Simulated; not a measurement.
# Sb2C: a trial structure relaxed

Aim: relax Sb2C from this start, anti-NiO2 type (C2/m, No. 12), and see where it ends.

Computed with an electronic-structure code (DFT PBE, scalar-relativistic, plane waves, PAW, unless a step's input says otherwise).

**1. The system as given**

It takes space group C2/m (No. 12, monoclinic). Conventional cell: a = 6.661 Å, b = 3.845 Å, c = 6.561 Å, α = 90.00°, β = 109.55°, γ = 90.00°. Sb (site symmetry m) has 3 C at 2.63 to 2.67 Å as nearest neighbours. C (site symmetry 2/m) is surrounded by 6 Sb at 2.63 to 2.67 Å.

Cell or atoms stand a little off a more symmetric structure (R-3m at a tolerance of 0.3 Å), so results at this geometry aren't those of that ideal crystal.

Coordinates:

```
CELL_PARAMETERS angstrom
3.33056 -1.92241 0.00000
3.33056 1.92241 0.00000
-2.19604 0.00000 6.18280
ATOMIC_POSITIONS crystal
Sb 0.73800 0.73800 0.23100
Sb 0.26200 0.26200 0.76900
C 0.00000 0.00000 0.00000
```

**2. A first look at the start**

The input, input.yaml:

```yaml
crystal:
  lattice:
    - [3.3305611986, -1.9224129854, 0.0]
    - [3.3305611986, 1.9224129854, 0.0]
    - [-2.1960362742, 0.0, 6.1828042407]
  atoms:
    - { symbol: Sb, position: [0.738, 0.738, 0.231] }
    - { symbol: Sb, position: [0.262, 0.262, 0.769] }
    - { symbol: C, position: [0.0, 0.0, 0.0] }
basis:
  ecutwfc: 420
kpoints:
  mp_grid: { grid: [6, 6, 4] }
hamiltonian:
  xc: pbe
scf:
  occupations: { method: gaussian, width: 0.1 }
  lower_state_search: "off"
output:
  forces: true
  stress: true
  eigenvalues: true
```

The run is started by

```console
$ dft run input.yaml --threads 1 --pin off --max-ram 2560MiB --backend cpu --events-out ev --progress --plain --runs-dir out
```

The log of the run, shortened:

```text
Warning: RAYON_NUM_THREADS=1 ignored (pool sized by the plan → 1); use --threads N
[...]
Pseudopotentials: kind: paw
Pseudopotential: Sb, paw, valence charge 15, recommended cutoff 420 eV (normal), Sb.paw
Pseudopotential: C, paw, valence charge 4, recommended cutoff 420 eV (normal), C.paw
Functional definition: PBE
[...]
Crystal: 3 atoms, lattice volume = 79.173 Å³
Basis set: ecut = 420 eV, 1521 PW (Γ), exchange–correlation on 54×54×90 points (8 copies of the dense FFT grid, shifted against one another)
Bands: 21, of which v1, the nominal top of the filled ones, is band 17 counted from 1 (16 counted from 0)
Symmetry: 4 space group operations
Space group: C2/m (ITA 12), of the structure as read, at distance tolerance 4.3e-5 Å
k-points: 47 of 144
[...]
SCF iter   1: F=—  HF=-13215.590164 eV  |F-HF|=—  |Δ(HF+E_count)|=         —  Δρ=2.37e-3  dr2=7.44e-3  ethr=1.77e-3  ⟨swp⟩=5.7  Hψ=4665  notcnv=0
[...]
SCF iter   8: F=-13215.588205 eV  HF=-13215.588205 eV  |F-HF|=1.21e-9  |Δ(HF+E_count)|=   4.40e-8  Δρ=5.01e-6  dr2=1.83e-8  ethr=2.94e-10  ⟨swp⟩=5.0  Hψ=3402  notcnv=0
[...]
SCF converged after 8 iterations
Free energy (F): -13215.588205 eV
[...]
E sigma→0 (E₀):  -13215.582856 eV
Entropy (-TS):   -0.010698 eV (-3.566 meV/atom)
Fermi energy:    7.793950 eV
[...]
--- Forces (eV/Å), atoms counted from 1 ---
  atom   1  Sb    -0.02781784     0.00000000    -0.47419863
  atom   2  Sb     0.02781784    -0.00000000     0.47419863
  atom   3  C      0.00000000     0.00000000     0.00000000
[...]
--- Stress (GPa, compression-positive) ---
      -12.086591      -0.000000      -0.524815
       -0.000000     -13.057494       0.000000
       -0.524815       0.000000      -8.684374
  P = ⅓ Tr σ = -11.2762 GPa (-112.762 kbar)
--- Band table (eV; the first three rows and the last of 47) ---
  k-point 0: bands = ["-21.6032", "-21.5984", "-21.5962", "-21.5961", "-21.5897", "-21.5857", "-21.5816", "-21.5758", "-21.5754", "-21.5739", "-4.9575", "-1.3144", "0.9311", "6.4877", "6.6308", "6.6610", "8.0574", "9.2116", "9.2398", "11.2864", "11.5625"]
[...]
```

Wall time 2.1 s (1 thread of Intel Xeon 6975P-C (Granite Rapids), shared host); peak memory 0.4 GiB.

Read-out: pressure -11.3 GPa, largest force 0.48 eV/Å, gap on this mesh none (metal). With stress or forces this large, a rough relaxation on a coarse mesh goes ahead of the careful one.

**3. Coarse relaxation**

input.yaml, as its differences from that of step 2:

```diff
@@ -22 +22,6 @@
   eigenvalues: true
+relax:
+  adjacent_minimum: "off"
+  f_tol: 0.04
+  max_steps: 70
+  cell: { stress_tol: 0.4 }
```

The run is started by

```console
$ dft run input.yaml --threads 1 --pin off --max-ram 2560MiB --backend cpu --events-out ev --progress --plain --runs-dir out
```

The log of the run:

```text
Warning: RAYON_NUM_THREADS=1 ignored (pool sized by the plan → 1); use --threads N
Engine: dft, x86_64-unknown-linux-gnu
[... 4 set-up lines as earlier in the session ...]
  parameter kappa = 0.804
  parameter beta = 0.06672455060314922
  exchange = pbe_x(kappa = kappa, mu = beta*pi^2/3)
  correlation = pbe_c(beta = beta)
Crystal: 3 atoms, lattice volume = 79.173 Å³
Basis set: ecut = 420 eV, 1521 PW (Γ), exchange–correlation on 54×54×90 points (8 copies of the dense FFT grid, shifted against one another)
Bands: 21, of which v1, the nominal top of the filled ones, is band 17 counted from 1 (16 counted from 0)
[... 2 set-up lines as earlier in the session ...]
k-points: 47 of 144
Non-local potential: Sb, projectors of the file, l = 0: 2, l = 1: 2, l = 2: 2, l = 3: 2
Non-local potential: C, projectors of the file, l = 0: 2, l = 1: 2, l = 2: 1
PAW form: soft (Blöchl's): semilocal exchange-correlation on the pseudo side does not see the compensation charge
PAW one-centre angular grid: Sb, 590 points (default); XC on 64 Gauss nodes
PAW one-centre angular grid: C, 110 points (default); XC on 64 Gauss nodes
Initial density: superposition of atomic densities (neutral atoms: chi_scale 0, normalization atom), corrected by the library's trained network
Initial wavefunctions: pseudopotential atomic-orbital guess
Functional: x = pbe(κ = 0.804, μ = 0.2195149727645171), c = pbe(β = 0.06672455060314922)
SCF iter   1: F=—  HF=-13215.590164 eV  |F-HF|=—  |Δ(HF+E_count)|=         —  Δρ=2.37e-3  dr2=7.44e-3  ethr=1.77e-3  ⟨swp⟩=5.7  Hψ=4665  notcnv=0
preconditioner: auto → Kerker (q_TF=auto, 2.370 Å⁻¹)  [metal: Δε(μ)=0.065 eV  Ē_g=7.240 eV  σ=0.100 eV  W_gap=0.36  n_scr=22 (ndim 8)  ℏωp=15.6 eV  f_vac=0.000  D(μ)=2.16/eV (n_scr^D=16)]
SCF iter   2: F=—  HF=-13215.588424 eV  |F-HF|=—  |Δ(HF+E_count)|=   1.74e-3  Δρ=1.56e-3  dr2=3.57e-3  ethr=2.19e-5  ⟨swp⟩=1.3  Hψ=1393  notcnv=0
SCF iter   3: F=—  HF=-13215.588256 eV  |F-HF|=—  |Δ(HF+E_count)|=   1.68e-4  Δρ=5.06e-4  dr2=4.26e-4  ethr=1.05e-5  ⟨swp⟩=2.0  Hψ=1266  notcnv=0
SCF iter   4: F=—  HF=-13215.588197 eV  |F-HF|=—  |Δ(HF+E_count)|=   5.86e-5  Δρ=2.60e-4  dr2=7.70e-5  ethr=1.25e-6  ⟨swp⟩=2.8  Hψ=1699  notcnv=0
SCF iter   5: F=—  HF=-13215.588208 eV  |F-HF|=—  |Δ(HF+E_count)|=   1.06e-5  Δρ=1.23e-4  dr2=3.47e-5  ethr=2.27e-7  ⟨swp⟩=2.9  Hψ=1726  notcnv=0
SCF iter   6: F=—  HF=-13215.588206 eV  |F-HF|=—  |Δ(HF+E_count)|=   1.93e-6  Δρ=5.12e-5  dr2=2.85e-6  ethr=1.02e-7  ⟨swp⟩=2.0  Hψ=1124  notcnv=0
SCF iter   7: F=—  HF=-13215.588205 eV  |F-HF|=—  |Δ(HF+E_count)|=   2.49e-7  Δρ=1.28e-5  dr2=2.84e-7  ethr=8.40e-9  ⟨swp⟩=2.0  Hψ=1781  notcnv=0
SCF iter   8: F=-13215.588205 eV  HF=-13215.588205 eV  |F-HF|=1.20e-9  |Δ(HF+E_count)|=   4.40e-8  Δρ=5.01e-6  dr2=1.83e-8  ethr=2.94e-10  ⟨swp⟩=5.0  Hψ=3402  notcnv=0
SCF 1 converged in 8 iterations: F = -13215.588205 eV  dr2 = 1.83e-8
relax step   1: F+E_penalty+E_count = -13215.58820538 eV  Δ(F+E_penalty+E_count) = +0.000e0 eV  max|allowed force component| = 4.742e-1 eV/Å  Δτ_max = 0.0000 Å  P = -11.276 GPa  Ω = 79.173 Å³  (8 SCF iters, dr2 threshold 1.00e-7 eV, accepted)
Crystal: 3 atoms, lattice volume = 69.593 Å³
Basis set: ecut = 420 eV, 1369 PW (Γ), exchange–correlation on 54×54×90 points (8 copies of the dense FFT grid, shifted against one another)
Initial density: handed on by an earlier stage of this run
Initial wavefunctions: those handed on with the density
iter 1 solved again at ethr=4.79e-4 eV; its pass at ethr=3.10e-3 eV (dr2=1.63e-1 eV) is discarded
SCF iter   1: F=—  HF=-13216.180297 eV  |F-HF|=—  |Δ(HF+E_count)|=         —  Δρ=1.23e-2  dr2=1.66e-1  ethr=4.79e-4  ⟨swp⟩=1.0  Hψ=5879  notcnv=0
preconditioner: auto → Kerker (q_TF=auto, 2.421 Å⁻¹)  [metal: Δε(μ)=0.065 eV  Ē_g=7.995 eV  σ=0.100 eV  W_gap=0.35  n_scr=16 (ndim 8)  ℏωp=16.7 eV  f_vac=0.000  D(μ)=1.75/eV (n_scr^D=16)]
SCF iter   2: F=—  HF=-13216.147310 eV  |F-HF|=—  |Δ(HF+E_count)|=   3.30e-2  Δρ=2.71e-3  dr2=6.77e-3  ethr=4.79e-4  ⟨swp⟩=2.0  Hψ=1385  notcnv=0
SCF iter   3: F=—  HF=-13216.146523 eV  |F-HF|=—  |Δ(HF+E_count)|=   7.87e-4  Δρ=1.48e-3  dr2=2.03e-3  ethr=1.99e-5  ⟨swp⟩=2.0  Hψ=1119  notcnv=0
SCF iter   4: F=—  HF=-13216.146396 eV  |F-HF|=—  |Δ(HF+E_count)|=   1.27e-4  Δρ=2.10e-4  dr2=6.93e-5  ethr=5.98e-6  ⟨swp⟩=2.1  Hψ=1248  notcnv=0
SCF iter   5: F=—  HF=-13216.146407 eV  |F-HF|=—  |Δ(HF+E_count)|=   1.15e-5  Δρ=8.62e-5  dr2=7.25e-6  ethr=2.04e-7  ⟨swp⟩=2.2  Hψ=1316  notcnv=0
SCF iter   6: F=—  HF=-13216.146408 eV  |F-HF|=—  |Δ(HF+E_count)|=   2.25e-7  Δρ=2.43e-5  dr2=1.31e-6  ethr=2.13e-8  ⟨swp⟩=2.9  Hψ=1783  notcnv=0
SCF iter   7: F=-13216.146408 eV  HF=-13216.146408 eV  |F-HF|=2.38e-8  |Δ(HF+E_count)|=   5.68e-9  Δρ=1.07e-5  dr2=1.22e-7  ethr=8.82e-10  ⟨swp⟩=5.8  Hψ=4026  notcnv=0
SCF 2 converged in 7 iterations: F = -13216.146408 eV  dr2 = 1.22e-7
relax step   2: F+E_penalty+E_count = -13216.14640752 eV  Δ(F+E_penalty+E_count) = -5.582e-1 eV  max|allowed force component| = 5.554e-1 eV/Å  Δτ_max = 0.0446 Å  P = -5.455 GPa  Ω = 69.593 Å³  energy of the carried Pulay correction = +5.256e-3 eV  (7 SCF iters, dr2 threshold 3.00e-7 eV, accepted)
Crystal: 3 atoms, lattice volume = 61.983 Å³
Basis set: ecut = 420 eV, 1223 PW (Γ), exchange–correlation on 54×54×90 points (8 copies of the dense FFT grid, shifted against one another)
iter 1 solved again at ethr=1.30e-4 eV; its pass at ethr=3.10e-3 eV (dr2=4.41e-2 eV) is discarded
SCF iter   1: F=—  HF=-13216.527427 eV  |F-HF|=—  |Δ(HF+E_count)|=         —  Δρ=8.13e-3  dr2=4.65e-2  ethr=1.30e-4  ⟨swp⟩=1.5  Hψ=6098  notcnv=0
preconditioner: auto → Kerker (q_TF=auto, 2.468 Å⁻¹)  [metal: Δε(μ)=0.015 eV  Ē_g=8.374 eV  σ=0.100 eV  W_gap=0.08  n_scr=16 (ndim 8)  ℏωp=17.6 eV  f_vac=0.000  D(μ)=2.40/eV (n_scr^D=22)]
SCF iter   2: F=—  HF=-13216.518183 eV  |F-HF|=—  |Δ(HF+E_count)|=   9.24e-3  Δρ=3.82e-3  dr2=6.01e-3  ethr=1.30e-4  ⟨swp⟩=2.1  Hψ=1159  notcnv=0
SCF iter   3: F=—  HF=-13216.517526 eV  |F-HF|=—  |Δ(HF+E_count)|=   6.57e-4  Δρ=1.57e-3  dr2=1.15e-3  ethr=1.77e-5  ⟨swp⟩=1.9  Hψ=1197  notcnv=0
SCF iter   4: F=—  HF=-13216.517500 eV  |F-HF|=—  |Δ(HF+E_count)|=   2.57e-5  Δρ=2.01e-4  dr2=4.35e-5  ethr=3.37e-6  ⟨swp⟩=2.3  Hψ=1272  notcnv=0
SCF iter   5: F=—  HF=-13216.517505 eV  |F-HF|=—  |Δ(HF+E_count)|=   4.71e-6  Δρ=6.60e-5  dr2=5.40e-6  ethr=1.28e-7  ⟨swp⟩=2.2  Hψ=1386  notcnv=0
SCF iter   6: F=—  HF=-13216.517504 eV  |F-HF|=—  |Δ(HF+E_count)|=   1.01e-6  Δρ=2.09e-5  dr2=9.23e-7  ethr=1.59e-8  ⟨swp⟩=2.6  Hψ=1795  notcnv=0
SCF iter   7: F=-13216.517504 eV  HF=-13216.517504 eV  |F-HF|=2.18e-9  |Δ(HF+E_count)|=   1.13e-7  Δρ=4.87e-6  dr2=2.12e-8  ethr=8.82e-10  ⟨swp⟩=5.9  Hψ=4029  notcnv=0
SCF 3 converged in 7 iterations: F = -13216.517504 eV  dr2 = 2.12e-8
relax step   3: F+E_penalty+E_count = -13216.51750397 eV  Δ(F+E_penalty+E_count) = -3.711e-1 eV  max|allowed force component| = 1.106e-1 eV/Å  Δτ_max = 0.1420 Å  P = -3.770 GPa  Ω = 61.983 Å³  energy of the carried Pulay correction = +9.943e-3 eV  (7 SCF iters, dr2 threshold 3.00e-7 eV, accepted)
[... from here on, the SCF cycles and remarks between the steps are left out ...]
relax step   4: F+E_penalty+E_count = -13216.52198225 eV  Δ(F+E_penalty+E_count) = -4.478e-3 eV  max|allowed force component| = 7.931e-1 eV/Å  Δτ_max = 0.0761 Å  P = +2.712 GPa  Ω = 55.491 Å³  energy of the carried Pulay correction = +1.436e-2 eV  (7 SCF iters, dr2 threshold 3.00e-7 eV, accepted)
relax step   5: F+E_penalty+E_count = -13216.59016680 eV  Δ(F+E_penalty+E_count) = -6.818e-2 eV  max|allowed force component| = 2.703e-1 eV/Å  Δτ_max = 0.0708 Å  P = +0.395 GPa  Ω = 58.315 Å³  energy of the carried Pulay correction = +1.239e-2 eV  (6 SCF iters, dr2 threshold 3.00e-7 eV, accepted)
relax step   6: F+E_penalty+E_count = -13216.60140007 eV  Δ(F+E_penalty+E_count) = -1.123e-2 eV  max|allowed force component| = 2.324e-2 eV/Å  Δτ_max = 0.0235 Å  P = +0.537 GPa  Ω = 57.868 Å³  energy of the carried Pulay correction = +1.269e-2 eV  (6 SCF iters, dr2 threshold 3.00e-7 eV, accepted)
relax step   7: F+E_penalty+E_count = -13216.60352191 eV  Δ(F+E_penalty+E_count) = -2.122e-3 eV  max|allowed force component| = 2.269e-2 eV/Å  Δτ_max = 0.0208 Å  P = +0.050 GPa  Ω = 58.258 Å³  energy of the carried Pulay correction = +1.243e-2 eV  (5 SCF iters, dr2 threshold 3.00e-7 eV, accepted)
relax step   8: F+E_penalty+E_count = -13216.60504069 eV  Δ(F+E_penalty+E_count) = -1.519e-3 eV  max|allowed force component| = 5.639e-2 eV/Å  Δτ_max = 0.0746 Å  P = +0.261 GPa  Ω = 58.748 Å³  energy of the carried Pulay correction = +1.209e-2 eV  (6 SCF iters, dr2 threshold 3.00e-7 eV, accepted)
relax step   9: F+E_penalty+E_count = -13216.60618387 eV  Δ(F+E_penalty+E_count) = -1.143e-3 eV  max|allowed force component| = 1.012e-2 eV/Å  Δτ_max = 0.0360 Å  P = -0.097 GPa  Ω = 58.681 Å³  energy of the carried Pulay correction = +1.214e-2 eV  (6 SCF iters, dr2 threshold 3.00e-7 eV, accepted)
relax step  10: F+E_penalty+E_count = -13216.60718768 eV  Δ(F+E_penalty+E_count) = -1.004e-3 eV  max|allowed force component| = 8.980e-3 eV/Å  Δτ_max = 0.0170 Å  P = -0.040 GPa  Ω = 58.662 Å³  energy of the carried Pulay correction = +1.215e-2 eV  (5 SCF iters, dr2 threshold 3.00e-7 eV, accepted)
relax step  11: F+E_penalty+E_count = -13216.58407080 eV  Δ(F+E_penalty+E_count) = +2.312e-2 eV  max|allowed force component| = 3.968e-2 eV/Å  Δτ_max = 0.1447 Å  P = +0.983 GPa  Ω = 58.244 Å³  energy of the carried Pulay correction = +1.244e-2 eV  (9 SCF iters, rejected (line search))
relax step  12: F+E_penalty+E_count = -13216.60756149 eV  Δ(F+E_penalty+E_count) = -3.738e-4 eV  max|allowed force component| = 2.096e-2 eV/Å  Δτ_max = 0.0246 Å  P = -0.042 GPa  Ω = 58.781 Å³  energy of the carried Pulay correction = +1.207e-2 eV  (8 SCF iters, accepted)
Basis set: ecut = 420 eV, 1165 PW (Γ), exchange–correlation on 48×48×90 points (8 copies of the dense FFT grid, shifted against one another)
Initial wavefunctions: pseudopotential atomic-orbital guess (no wavefunctions were taken with the density)
iter 1 solved again at ethr=2.01e-7 eV; its pass at ethr=3.10e-3 eV (dr2=6.83e-5 eV) is discarded
SCF iter   1: F=—  HF=-13216.602479 eV  |F-HF|=—  |Δ(HF+E_count)|=         —  Δρ=2.98e-4  dr2=7.25e-6  ethr=2.01e-7  ⟨swp⟩=2.2  Hψ=6808  notcnv=0
preconditioner: auto → Kerker (q_TF=auto, 2.490 Å⁻¹)  [metal: Δε(μ)=0.060 eV  Ē_g=8.743 eV  σ=0.100 eV  W_gap=0.33  n_scr=16 (ndim 8)  ℏωp=18.1 eV  f_vac=0.000  D(μ)=1.82/eV (n_scr^D=16)]
SCF iter   2: F=—  HF=-13216.602500 eV  |F-HF|=—  |Δ(HF+E_count)|=   2.10e-5  Δρ=1.57e-4  dr2=1.61e-6  ethr=2.13e-8  ⟨swp⟩=2.0  Hψ=1304  notcnv=0
SCF iter   3: F=—  HF=-13216.602509 eV  |F-HF|=—  |Δ(HF+E_count)|=   8.58e-6  Δρ=2.09e-5  dr2=4.68e-8  ethr=4.72e-9  ⟨swp⟩=2.0  Hψ=1315  notcnv=0
SCF iter   4: F=—  HF=-13216.602509 eV  |F-HF|=—  |Δ(HF+E_count)|=   1.39e-7  Δρ=3.05e-6  dr2=4.00e-9  ethr=1.38e-10  ⟨swp⟩=3.0  Hψ=1834  notcnv=0
SCF iter   5: F=-13216.602509 eV  HF=-13216.602509 eV  |F-HF|=3.64e-10  |Δ(HF+E_count)|=  4.75e-10  Δρ=6.49e-7  dr2=4.76e-10  ethr=5.65e-12  ⟨swp⟩=4.1  Hψ=3176  notcnv=0
SCF 13 converged in 5 iterations: F = -13216.602509 eV  dr2 = 4.76e-10
relax step  13: F+E_penalty+E_count = -13216.60250902 eV  Δ(F+E_penalty+E_count) = +5.052e-3 eV  max|allowed force component| = 2.193e-2 eV/Å  Δτ_max = 0.0000 Å  P = -0.120 GPa  Ω = 58.781 Å³  stress off target by 3.45e-1 GPa  SCF on the basis re-selected at this cell (its energy is not comparable with the rows above)  (5 SCF iters)
basis re-selected at this cell: Δ(F+E_penalty+E_count) = +5.052e-3 eV, ΔP = -0.078 GPa vs the last step (what re-selecting the basis moved, of the pressure what is left beyond the Pulay correction that the steps carried, after the strain that the cell walked since its last selection, with what the two solves' SCF thresholds leave and, on support functions, any second-order correction that the steps lacked; it is no measure of the basis error at this ecutwfc). The dense FFT grid was sized anew with the basis: this SCF ran on 24×24×45 points, the steps before it on 27×27×45, so part of this shift can come from that change (see relax.cell in the input reference). This SCF's stress stands 3.45e-1 GPa from its target on what of the cell is left free (relax.cell.stress_tol is 4.00e-1 GPa) and its largest allowed force component is 2.19e-2 eV/Å (relax.f_tol is 4.00e-2 eV/Å): within both
SCF converged after 5 iterations
Free energy (F): -13216.602509 eV
Harris-Foulkes:  -13216.602509 eV  (|F-HF|=3.64e-10)
Internal energy: -13216.593427 eV  (E = F + TS)
E sigma→0 (E₀):  -13216.597968 eV
Entropy (-TS):   -0.009082 eV (-3.027 meV/atom)
Fermi energy:    12.138179 eV
--- Per-component energies (eV) ---
  E_band       = -262.017162
  E_kinetic    = 497.683928
  E_local      = -2976.456809  (includes V_loc(G=0)·N_el)
  E_nonlocal   = 751.728969
  E_hartree    = 1355.003964
  E_xc         = -324.487372
  E_vxc        = -251.504816  (∫ρ·V_xc dr)
  E_paw        = -9248.610434  (= ΣΔE_a)
  E_vpaw       = -993.475021  (= ΣTr[D̂ρ^β])
  E_aug_tail   = 0.000001  (compensation charges beyond the density's cutoff)
  E_ewald      = -3271.455674
  E_smearing   = -0.009082  (= −TS)
  E_closure    = 0.000000  (closes the sum)
  Σ components = -13216.602509   (vs F -13216.602509, Δ=0.00e0)
--- Forces (eV/Å), atoms counted from 1 ---
  atom   1  Sb     0.00584308     0.00000000     0.02192844
  atom   2  Sb    -0.00584308     0.00000000    -0.02192844
  atom   3  C      0.00000000     0.00000000     0.00000000
  max |Σ_I F_I| component: 3.47e-18 eV/Å
--- Stress (GPa, compression-positive) ---
       -0.078584       0.000000       0.042580
        0.000000       0.056382       0.000000
        0.042580       0.000000      -0.338064
  P = ⅓ Tr σ = -0.1201 GPa (-1.201 kbar)
--- Band table (eV; the first three rows and the last of 47) ---
  k-point 0: bands = ["-17.4124", "-17.4070", "-17.4065", "-17.4060", "-17.4015", "-17.3959", "-17.3627", "-17.3569", "-17.3435", "-17.3408", "-2.8917", "1.0928", "3.6911", "11.0937", "11.1568", "11.6905", "12.7451", "15.5282", "15.7552", "17.8754", "18.0079"]
  k-point 1: bands = ["-17.4104", "-17.4062", "-17.4059", "-17.4052", "-17.4021", "-17.3970", "-17.3607", "-17.3562", "-17.3469", "-17.3425", "-2.8009", "0.4942", "4.8006", "9.9604", "11.0777", "11.1488", "13.8306", "15.7340", "15.8138", "16.9400", "17.8327"]
  k-point 2: bands = ["-17.4074", "-17.4053", "-17.4052", "-17.4045", "-17.4037", "-17.3983", "-17.3554", "-17.3551", "-17.3535", "-17.3446", "-2.6958", "0.0477", "6.2688", "8.2538", "11.0620", "11.1407", "14.4505", "15.8723", "16.0103", "16.3272", "17.4600"]
  k-point 46: bands = ["-17.4329", "-17.4273", "-17.3957", "-17.3847", "-17.3709", "-17.3600", "-17.3425", "-17.3408", "-17.3255", "-17.3232", "0.5672", "2.2066", "4.3951", "5.8782", "9.2577", "9.5929", "9.7661", "12.3509", "13.3777", "13.5879", "17.7673"]
--- Relaxed structure (12 steps of the walk, 11 accepted, 1 SCFs on fresh bases) ---
  F+E_penalty+E_count = -13216.60250902 eV   max|allowed force component| = 2.193e-2 eV/Å   (the final SCF, on the basis selected at the relaxed cell)
  cell:  # Å, volume = 58.7813 Å³
    - [2.887939308934082, -1.6743946053454506, 0.05888513243686396]
    - [2.887939308934082, 1.6743946053454506, 0.05888513243686402]
    - [-1.7948759614671927, 1.0425395419980014e-16, 6.041437023227844]
  atoms:
    - { symbol: Sb, position: [0.7354617849028159, 0.7354617849028159, 0.24377911983774317] }
    - { symbol: Sb, position: [0.2645382150971843, 0.2645382150971842, 0.7562208801622567] }
    - { symbol: C, position: [-1.6627085166939867e-19, -1.6627085166939833e-19, 1.0755270692227005e-18] }
```

It took 29 s on 1 thread of Intel Xeon 6975P-C (Granite Rapids), shared host; peak memory 0.41 GiB.

The steps of the relaxation:

| step | E - E(step 1) (eV/cell) | largest force component (eV/Å) | pressure (GPa) | volume (Å³) |
| --- | --- | --- | --- | --- |
| 1 | 0.0000 | 0.4742 | -11.28 | 79.17 |
| 2 | -0.5582 | 0.5554 | -5.46 | 69.59 |
| 3 | -0.9293 | 0.1106 | -3.77 | 61.98 |
| 4 | -0.9338 | 0.7931 | 2.71 | 55.49 |
| 5 | -1.0020 | 0.2703 | 0.39 | 58.31 |
| 6 | -1.0132 | 0.0232 | 0.54 | 57.87 |
| 7 | -1.0153 | 0.0227 | 0.05 | 58.26 |
| 8 | -1.0168 | 0.0564 | 0.26 | 58.75 |
| 9 | -1.0180 | 0.0101 | -0.10 | 58.68 |
| 10 | -1.0190 | 0.0090 | -0.04 | 58.66 |
| 11 | -0.9959 | 0.0397 | 0.98 | 58.24 |
| 12 | -1.0194 | 0.0210 | -0.04 | 58.78 |
| 13 | -1.0143 | 0.0219 | -0.12 | 58.78 |

Step 1 is the start. Step 13 repeats the geometry before it on a plane-wave basis chosen anew for that cell, so its energy need not be comparable with the rows above. Step 11 was tried and not accepted.

Lengths and angles in the start's conventional setting:

|  | before | after | change |
| --- | --- | --- | --- |
| a (Å) | 6.661 | 5.777 | -13.3 % |
| b (Å) | 3.845 | 3.349 | -12.9 % |
| c (Å) | 6.561 | 6.302 | -3.9 % |
| β (°) | 109.55 | 105.38 | -3.8 % |
| volume (Å³/atom) | 26.39 | 19.59 | -25.8 % |
| shortest distance (Å) | 2.626 | 2.430 | -7.5 % |
| space group (0.01 Å) | C2/m | C2/m | same |

The run keeps the 4 symmetry operations of the start, so it could not have lowered the symmetry.

[end of part 1 of 2]
